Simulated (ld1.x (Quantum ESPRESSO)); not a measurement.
**A TM potential for O, from input to tests**

Task: generate the file, and judge it by its errors in other configurations, its logarithmic derivatives, its ghosts and its cutoff.

Program: ld1.x (Quantum ESPRESSO) 7.5. Reference atom: PBE, scalar-relativistic, spherical and spin-unpolarised. All values are calculated.

**1. The atom and the settings**

Typed settings, in words:

```
element                 : oxygen (O, Z = 8)
type                    : norm-conserving Troullier–Martins (Kleinman–Bylander form)
frozen core             : [He]
valence charge          : 6
reference configuration : 2s1.5 2p4.5
partial waves           : 2s (bound): rc 0.65 bohr; 2p (bound): rc 1.25 bohr
local potential         : all-electron potential smoothed inside 0.95 bohr (lloc = -1)
core correction         : a·sin(br)/r model core inside 0.55 bohr
```

The nodes and maxima of the atom's own shells, from an earlier all-electron run, set the scale for the radii.

All-electron outer shells of the reference configuration (PBE, scalar-relativistic, ld1.x):

| shell | level (eV) | outermost node (bohr) | outermost maximum (bohr) |
| --- | --- | --- | --- |
| 1s | -515.06 | – | 0.13 |
| 2s | -24.20 | 0.28 | 0.87 |
| 2p | -9.25 | – | 0.82 |

**2. The generation run**

Input file O.in:

```
 &input
   title='O', zed=8., rel=1, dft='PBE', iswitch=3,
   config='[He] 2s1.5 2p4.5',
   nld=2, rlderiv=1.35, eminld=-4.0, emaxld=5.0, deld=0.02
 /
 &inputp
   pseudotype=2, tm=.true., lloc=-1, rcloc=0.95,
   nlcc=.true., rcore=0.55,
   file_pseudopw='O.UPF', file_wfcaegen='ae.wfc', file_wfcncgen='nc.wfc', file_beta='beta', file_chi='chi'
 /
2
2S  1  0   1.50   0.00  0.65  0.65  0.0
2P  2  1   4.50   0.00  1.25  1.25  0.0
 &test
   configts(1)='2s1.5 2p4.5'
 /
```

Run with:

```
$ ld1.x < O.in > O.out
```

The output, O.out (without the banner and most projector matrices):

```text
     Program LD1 v.7.5
     --------------------------- All-electron run ----------------------------

     O
     scalar relativistic calculation

     atomic number is  8.00
     dft =PBE   lsd =0 sic =0 latt =0  beta=0.20 tr2=1.0E-14
     Exchange-correlation= PBE
                           (   1   4   3   4   0   0   0)
     mesh =1095 r(mesh) =  99.04343 a.u. xmin = -7.00 dx = 0.01250
     1 Ry =  13.60569312 eV, c = 137.03599908

     n l     nl                  e(Ry)          e(Ha)          e(eV)
     1 0     1S 1( 2.00)       -37.8564       -18.9282      -515.0628
     2 0     2S 1( 1.50)        -1.7783        -0.8891       -24.1950
     2 1     2P 1( 4.50)        -0.6795        -0.3397        -9.2448

     final scf error:  2.3E-15 reached in  24 iterations

     Etot =    -149.455090 Ry,     -74.727545 Ha,   -2033.440084 eV

     Ekin =     149.241889 Ry,      74.620945 Ha,    2030.539344 eV
     Encl =    -354.916873 Ry,    -177.458437 Ha,   -4828.890058 eV
     Eh   =      72.698799 Ry,      36.349400 Ha,     989.117553 eV
     Exc  =     -16.478905 Ry,      -8.239452 Ha,    -224.206922 eV

     normalization and overlap integrals

     s(1S/1S) =  1.000000  <r> =   0.1995  <r2> =    0.0538  r(max) =   0.1298
     s(2S/2S) =  1.000000  <r> =   1.1384  <r2> =    1.5771  r(max) =   0.8677
     s(2P/2P) =  1.000000  <r> =   1.2615  <r2> =    2.1199  r(max) =   0.8151

     ------------------------ End of All-electron run ------------------------

     --------------------- Generating NC pseudopotential ---------------------

      Generating local potential from pseudized AE potential:
      Matching radius rcloc =   0.9500

      Local pseudo, rcloc= 0.947 Estimated cut-off energy=    27.12 Ry

      Computing core charge for nlcc:

       r > 0.55 : true rho core
       r < 0.55 : rho core = a sin(br)/r    a=   1.31  b=   4.96

      Integrated core pseudo-charge :   0.18

      Wfc   2S  rcut= 0.651  Using Troullier-Martins method

      Wfc   2P  rcut= 1.247  Using Troullier-Martins method

     ------------------- End of pseudopotential generation -------------------

     [... the all-electron block is printed once more ...]


     Computing logarithmic derivative in   1.35233
     Computing logarithmic derivative in   1.35233
     Computing the partial wave expansion
     R is outside the sphere for l=    0 j= 0.00
     R is outside the sphere for l=    1 j= 0.00

     ---------------------- Testing the pseudopotential ----------------------

     O
     scalar relativistic calculation

     atomic number is  8.00   valence charge is  6.00
     dft =PBE   lsd =0 sic =0 latt =0  beta=0.20 tr2=1.0E-14
     mesh =1095 r(mesh) =  99.04343 xmin = -7.00 dx = 0.01250

     n l     nl             e AE (Ry)        e PS (Ry)    De AE-PS (Ry)
     1 0     2S   1( 1.50)       -1.77830       -1.77831        0.00001
     2 1     2P   1( 4.50)       -0.67948       -0.67949        0.00001

     eps = 3.0E-15  iter =  4

     Etot =    -149.455090 Ry,     -74.727545 Ha,   -2033.440084 eV
     Etotps =   -31.181789 Ry,     -15.590895 Ha,    -424.249857 eV

     Ekin =      23.372094 Ry,      11.686047 Ha,     317.993538 eV
     Encl =     -72.599549 Ry,     -36.299775 Ha,    -987.767185 eV
     Ehrt =      27.088091 Ry,      13.544046 Ha,     368.552258 eV
     Ecxc =      -6.830187 Ry,      -3.415094 Ha,     -92.929435 eV
     (Ecc =      -0.201540 Ry,      -0.100770 Ha,      -2.742093 eV)
     Epseu=      -2.212238 Ry,      -1.106119 Ha,     -30.099032 eV

     ---------------------- End of pseudopotential test ----------------------
```

Run time: 0.77 s. Hardware: 1 thread of Neoverse-V1, shared host. (Generation and the later configuration tests together.)

Partial waves on a coarse radial grid (AE all-electron, PS pseudo):

| r (bohr) | 2p AE | 2p PS |
| --- | --- | --- |
| 0.062 | 0.0459 | 0.0195 |
| 0.125 | 0.1476 | 0.0771 |
| 0.188 | 0.2678 | 0.1669 |
| 0.250 | 0.3850 | 0.2776 |
| 0.312 | 0.4918 | 0.3996 |
| 0.375 | 0.5855 | 0.5233 |
| 0.438 | 0.6633 | 0.6358 |
| 0.500 | 0.7248 | 0.7279 |
| 0.562 | 0.7721 | 0.7971 |
| 0.625 | 0.8070 | 0.8436 |
| 0.688 | 0.8300 | 0.8684 |
| 0.750 | 0.8427 | 0.8762 |
| 0.812 | 0.8472 | 0.8722 |
| 0.875 | 0.8446 | 0.8606 |
| 0.938 | 0.8363 | 0.8448 |
| 1.000 | 0.8236 | 0.8272 |
| 1.062 | 0.8073 | 0.8084 |
| 1.125 | 0.7880 | 0.7882 |
| 1.188 | 0.7666 | 0.7666 |
| 1.250 | 0.7440 | 0.7440 |
| 1.312 | 0.7204 | 0.7204 |
| 1.375 | 0.6957 | 0.6957 |
| 1.438 | 0.6707 | 0.6707 |
| 1.500 | 0.6459 | 0.6459 |
| 1.562 | 0.6213 | 0.6213 |
| 1.625 | 0.5965 | 0.5965 |

**3. Testing the new file in other configurations**

Input file O.test.in:

```
 &input
   title='O', zed=8., rel=1, dft='PBE', iswitch=2,
   config='[He] 2s1.5 2p4.5'
 /
 &test
   file_pseudo='O.UPF', nconf=8,
   configts(1)='2s1.5 2p4.5',
   configts(2)='2s2 2p4',
   configts(3)='2s2 2p3',
   configts(4)='2s2 2p2',
   configts(5)='2s1 2p4',
   configts(6)='2s1 2p5',
   configts(7)='2s2 2p1',
   configts(8)='2s2 2p0'
 /
```

Run with:

```
$ ld1.x < O.test.in > O.test.out
```

O.test.out, the pseudopotential blocks:

```text
     ---------------------- Testing the pseudopotential ----------------------

     O
     scalar relativistic calculation

     atomic number is  8.00   valence charge is  6.00
     dft =PBE   lsd =0 sic =0 latt =0  beta=0.20 tr2=1.0E-14
     mesh =1095 r(mesh) =  99.04343 xmin = -7.00 dx = 0.01250

     n l     nl             e AE (Ry)        e PS (Ry)    De AE-PS (Ry)
     1 0     2S   1( 1.50)       -1.77830       -1.77831        0.00001
     2 1     2P   1( 4.50)       -0.67948       -0.67949        0.00001

     eps = 1.6E-16  iter =  6

     Etot =    -149.455090 Ry,     -74.727545 Ha,   -2033.440085 eV
     Etotps =   -31.181790 Ry,     -15.590895 Ha,    -424.249859 eV

     Ekin =      23.372094 Ry,      11.686047 Ha,     317.993533 eV
     Encl =     -72.599549 Ry,     -36.299774 Ha,    -987.767182 eV
     Ehrt =      27.088091 Ry,      13.544046 Ha,     368.552257 eV
     Ecxc =      -6.830187 Ry,      -3.415094 Ha,     -92.929434 eV
     (Ecc =      -0.201540 Ry,      -0.100770 Ha,      -2.742093 eV)
     Epseu=      -2.212238 Ry,      -1.106119 Ha,     -30.099032 eV

     ---------------------- End of pseudopotential test ----------------------

     ---------------------- Testing the pseudopotential ----------------------

     O
     [...]
     n l     nl             e AE (Ry)        e PS (Ry)    De AE-PS (Ry)
     1 0     2S   1( 2.00)       -1.76114       -1.76155        0.00041
     2 1     2P   1( 4.00)       -0.66375       -0.66318       -0.00057

     eps = 1.2E-15  iter =  9

     Etot =    -150.004152 Ry,     -75.002076 Ha,   -2040.910457 eV
     Etotps =   -31.731094 Ry,     -15.865547 Ha,    -431.723532 eV
     dEtot_ae =      -0.549062 Ry
     dEtot_ps =      -0.549305 Ry,   Delta E=       0.000243 Ry

     [...]
     ---------------------- End of pseudopotential test ----------------------

     ---------------------- Testing the pseudopotential ----------------------

     O
     [...]
     n l     nl             e AE (Ry)        e PS (Ry)    De AE-PS (Ry)
     1 0     2S   1( 2.00)       -2.91523       -2.91589        0.00066
     2 1     2P   1( 3.00)       -1.79705       -1.79407       -0.00298

     eps = 9.9E-15  iter = 11

     Etot =    -148.796508 Ry,     -74.398254 Ha,   -2024.479622 eV
     Etotps =   -30.524851 Ry,     -15.262426 Ha,    -415.311756 eV
     dEtot_ae =       0.658582 Ry
     dEtot_ps =       0.656938 Ry,   Delta E=       0.001643 Ry

     [...]
     ---------------------- End of pseudopotential test ----------------------

     ---------------------- Testing the pseudopotential ----------------------

     O
     [...]
     n l     nl             e AE (Ry)        e PS (Ry)    De AE-PS (Ry)
     1 0     2S   1( 2.00)       -4.28836       -4.28681       -0.00155
     2 1     2P   1( 2.00)       -3.17823       -3.16581       -0.01242  !

     eps = 2.3E-15  iter =  7

     Etot =    -146.327963 Ry,     -73.163981 Ha,   -1990.893355 eV
     Etotps =   -28.063011 Ry,     -14.031505 Ha,    -381.816711 eV
     dEtot_ae =       3.127127 Ry
     dEtot_ps =       3.118779 Ry,   Delta E=       0.008348 Ry

     [...]
     ---------------------- End of pseudopotential test ----------------------

     ---------------------- Testing the pseudopotential ----------------------

     O
     [...]
     n l     nl             e AE (Ry)        e PS (Ry)    De AE-PS (Ry)
     1 0     2S   1( 1.00)       -2.92540       -2.92697        0.00157
     2 1     2P   1( 4.00)       -1.80506       -1.80588        0.00081

     eps = 9.3E-16  iter =  9

     Etot =    -147.677224 Ry,     -73.838612 Ha,   -2009.250990 eV
     Etotps =   -29.403376 Ry,     -14.701688 Ha,    -400.053312 eV
     dEtot_ae =       1.777866 Ry
     dEtot_ps =       1.778413 Ry,   Delta E=      -0.000548 Ry

     [...]
     ---------------------- End of pseudopotential test ----------------------

     ---------------------- Testing the pseudopotential ----------------------

     O
     [...]
     n l     nl             e AE (Ry)        e PS (Ry)    De AE-PS (Ry)
     1 0     2S   1( 1.00)       -1.79485       -1.79427       -0.00058
     2 1     2P   1( 5.00)       -0.69467       -0.69512        0.00045

     eps = 6.3E-16  iter =  9

     Etot =    -148.905333 Ry,     -74.452667 Ha,   -2025.960272 eV
     Etotps =   -30.632294 Ry,     -15.316147 Ha,    -416.773589 eV
     dEtot_ae =       0.549756 Ry
     dEtot_ps =       0.549496 Ry,   Delta E=       0.000260 Ry

     [...]
     ---------------------- End of pseudopotential test ----------------------

     ---------------------- Testing the pseudopotential ----------------------

     O
     [...]
     n l     nl             e AE (Ry)        e PS (Ry)    De AE-PS (Ry)
     1 0     2S   1( 2.00)       -5.84242       -5.83090       -0.01151  !
     2 1     2P   1( 1.00)       -4.77428       -4.73608       -0.03821  !

     eps = 1.3E-15  iter =  7

     Etot =    -142.368669 Ry,     -71.184335 Ha,   -1937.024424 eV
     Etotps =   -24.127017 Ry,     -12.063508 Ha,    -328.264784 eV
     dEtot_ae =       7.086420 Ry
     dEtot_ps =       7.054773 Ry,   Delta E=       0.031647 Ry

     [...]
     ---------------------- End of pseudopotential test ----------------------

     ---------------------- Testing the pseudopotential ----------------------

     O
     [...]
     n l     nl             e AE (Ry)        e PS (Ry)    De AE-PS (Ry)
     1 0     2S   1( 2.00)       -7.55005       -7.51061       -0.03944  !
     2 1     2P   1( 0.00)       -6.56027       -6.46256       -0.09771  !

     eps = 6.3E-15  iter = 12

     Etot =    -136.716273 Ry,     -68.358137 Ha,   -1860.119656 eV
     Etotps =   -18.538360 Ry,      -9.269180 Ha,    -252.227239 eV
     dEtot_ae =      12.738817 Ry
     dEtot_ps =      12.643429 Ry,   Delta E=       0.095387 Ry

     [...]
     ---------------------- End of pseudopotential test ----------------------
```

Excitation and ionisation energies from 2s1.5 2p4.5, with the error of the potential.

| valence configuration | charge | ΔE all-electron (eV) | error AE − PS (meV) |
| --- | --- | --- | --- |
| 2s2 2p4 | 0 | -7.470 | +3.3 |
| 2s2 2p3 | +1 | 8.960 | +22 |
| 2s2 2p2 | +2 | 42.547 | +114 |
| 2s1 2p4 | +1 | 24.189 | -7.5 |
| 2s1 2p5 | 0 | 7.480 | +3.5 |
| 2s2 2p1 | +3 | 96.416 | +431 |
| 2s2 2p0 | +4 | 173.320 | +1298 |

**4. Scattering by logarithmic derivatives**

Taken from the files of the generation run. The phase is arctan(r·u′/u) with u = r·R, unwrapped, with energies in Ry. A pole is an energy at which the radial function vanishes at the test radius. The pseudo phase is shifted by a multiple of π to meet the all-electron one at the reference energy. Levels narrower than the energy grid can be missing from the poles. The last column is the largest difference on the grid between −1 and +1 Ry.

```tsv
channel	radius (bohr)	reference (Ry)	poles AE	poles PS	window around the reference with phases within 0.05 rad (Ry)	largest difference near zero (rad)
s	1.35	-1.78	1.12	1.10	the whole range	0.001
p	1.35	-0.68	1.68	1.71	the whole range	0.002
```

Phases (rad) along the scan:

| E (Ry) | p AE | p PS | s AE | s PS |
| --- | --- | --- | --- | --- |
| -4.00 | 1.118 | 1.119 | 0.871 | 0.871 |
| -3.52 | 1.068 | 1.069 | 0.701 | 0.700 |
| -3.04 | 0.997 | 0.999 | 0.417 | 0.415 |
| -2.56 | 0.893 | 0.894 | -0.039 | -0.040 |
| -2.08 | 0.723 | 0.725 | -0.566 | -0.566 |
| -1.60 | 0.423 | 0.424 | -0.953 | -0.953 |
| -1.12 | -0.094 | -0.094 | -1.185 | -1.185 |
| -0.64 | -0.685 | -0.685 | -1.328 | -1.329 |
| -0.16 | -1.077 | -1.076 | -1.423 | -1.424 |
| 0.32 | -1.296 | -1.294 | -1.491 | -1.492 |
| 0.80 | -1.428 | -1.425 | -1.542 | -1.544 |
| 1.28 | -1.516 | -1.513 | -1.584 | -1.586 |
| 1.76 | -1.581 | -1.577 | -1.619 | -1.621 |
| 2.24 | -1.632 | -1.627 | -1.649 | -1.652 |
| 2.72 | -1.676 | -1.670 | -1.677 | -1.681 |
| 3.20 | -1.715 | -1.707 | -1.704 | -1.708 |
| 3.68 | -1.753 | -1.743 | -1.729 | -1.734 |
| 4.16 | -1.790 | -1.778 | -1.755 | -1.761 |
| 4.64 | -1.829 | -1.813 | -1.781 | -1.789 |

**5. Plane-wave convergence, by spherical Bessel functions**

A separate test, outside the generator: the pseudo-atom's Hamiltonian at the reference potential is diagonalised in spherical Bessel functions j_l(qr) that vanish at 20 bohr, with q² up to the cutoff.

All-electron valence levels (Ry): 2s -1.7783, 2p -0.6795. The lowest levels of each channel (Ry) by cutoff; the last column sums, over occupied levels, occupation times the distance from the level at 400 Ry. A positive value at high cutoff is not a bound level.

| cutoff (Ry) | s #1 | p #1 | d #1 | f #1 | Σ f·Δε (mRy) |
| --- | --- | --- | --- | --- | --- |
| 8 | -1.5980 | -0.0675 | 0.0792 | 0.1207 | 3024.2 |
| 15 | -1.6121 | -0.2136 | 0.0792 | 0.1207 | 2345.9 |
| 25 | -1.6493 | -0.3946 | 0.0792 | 0.1207 | 1475.7 |
| 40 | -1.7264 | -0.5728 | 0.0792 | 0.1207 | 557.9 |
| 55 | -1.7597 | -0.6534 | 0.0792 | 0.1207 | 145.3 |
| 70 | -1.7688 | -0.6752 | 0.0792 | 0.1207 | 33.7 |
| 100 | -1.7701 | -0.6792 | 0.0792 | 0.1207 | 13.7 |
| 140 | -1.7737 | -0.6794 | 0.0792 | 0.1207 | 7.2 |
| 200 | -1.7775 | -0.6795 | 0.0792 | 0.1207 | 1.1 |
| 230 | -1.7776 | -0.6795 | 0.0792 | 0.1207 | 0.9 |
| 300 | -1.7778 | -0.6795 | 0.0792 | 0.1207 | 0.6 |
| 400 | -1.7782 | -0.6795 | 0.0792 | 0.1207 | 0.0 |

The sum stays within 10 mRy from 140 Ry and within 1 mRy from 230 Ry. The sum leaves out empty levels, which can need more. Ghost test: no level below the all-electron spectrum of its channel (s, p, d, f tested).

**6. Summary of results**

```
                                                quantity                   value
               cutoffs for 10 and 1 mRy, occupied levels       140 Ry and 230 Ry
                                            bound ghosts              none found
                            largest test error (AE − PS)  +1298 meV, for 2s2 2p0
largest phase difference near zero energy, channels read               0.002 rad
```

**Reading.** By total energies transferability is poor: the largest error is 1298 meV on 173.3 eV, for 2s2 2p0. That test lies far up in energy; among those under 40 eV, nearer to bonding, the largest error is 22 meV. The potential is very hard: the looser tolerance needs 140 Ry. The slowest occupied level is 2s: taken alone it needs 200 Ry to come within 1 mRy, against 80 Ry for 2p. The Bessel-basis test finds no level below the valence levels. Near zero energy the phases of the channels with partial waves agree within 0.002 rad. These are tests on the free atom; a crystal test is still owed.
